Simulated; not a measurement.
# LaAg: the cost of one run

Computed with an electronic-structure code (DFT PBEsol, scalar-relativistic, plane waves, PAW, unless a step's input says otherwise).

1 further run of the same task is left out (set aside as unsound or not needed).

### 1 Starting point

The structure is cubic, space group Pm-3m (No. 221). Conventional cell: a = 3.753 Å, b = 3.753 Å, c = 3.753 Å, α = 90.00°, β = 90.00°, γ = 90.00°. La (site symmetry m-3m) is surrounded by 8 Ag at 3.25 Å. Ag (site symmetry m-3m) is surrounded by 8 La at 3.25 Å.

Coordinates:

```
CELL_PARAMETERS angstrom
3.75270 0.00000 0.00000
0.00000 3.75270 0.00000
0.00000 0.00000 3.75270
ATOMIC_POSITIONS crystal
La 0.00000 0.00000 0.00000
Ag 0.50000 0.50000 0.50000
```

This cell was relaxed beforehand with the same method: volume 26.42 Å³/atom, gap on the mesh none (metal).

### 2 The scan

Gamma surface: rigid slide across a plane, one fault a cell; the plane is (1 0 0) of the conventional cell, and the faces at the cut hold La and Ag.

The axes are (1) slide along a1: 12 values from 0.000 to 0.917, periodic; (2) slide along a2: 12 values from 0.000 to 0.917, periodic.

Nothing else is relaxed (rigid halves, spacing across the cut fixed). Energies count from the perfect crystal. Points are written as (first, second).

The two vectors of the plane (Å): (0.000, -3.753, 0.000); (0.000, 0.000, -3.753).

### 3 Grid point (0/12, 1/12) of the map's two axes

Input file input.yaml:

```yaml
crystal:
  lattice:
    - [0.0, -3.7527040731, 0.0]
    - [0.0, 0.0, -3.7527040731]
    - [11.2581122194, 0.0, -0.3127253394]
  atoms:
    - { symbol: La, position: [1.0, 0.9791680556, 0.2499833333] }
    - { symbol: La, position: [1.0, 0.9513902778, 0.5833166667] }
    - { symbol: La, position: [1.0, 0.9236125, 0.91665] }
    - { symbol: Ag, position: [0.5, 0.4930569444, 0.0833166667] }
    - { symbol: Ag, position: [0.5, 0.4652791667, 0.41665] }
    - { symbol: Ag, position: [0.5, 0.4375013889, 0.7499833333] }
basis:
  ecutwfc: 420
kpoints:
  mp_grid: { grid: [12, 12, 4] }
hamiltonian:
  xc: pbesol
scf:
  occupations: { method: gaussian, width: 0.15 }
output:
  forces: true
  stress: true
  eigenvalues: true
```

Command:

```sh
dft run input.yaml --threads 4 --pin off --max-ram 10240MiB --backend cpu --events-out ev --progress --plain --runs-dir out
```

Q: Estimate wall time and peak memory on 4 threads of Intel Xeon, shared host.

About 41 s, with a peak of 1.3 GiB.
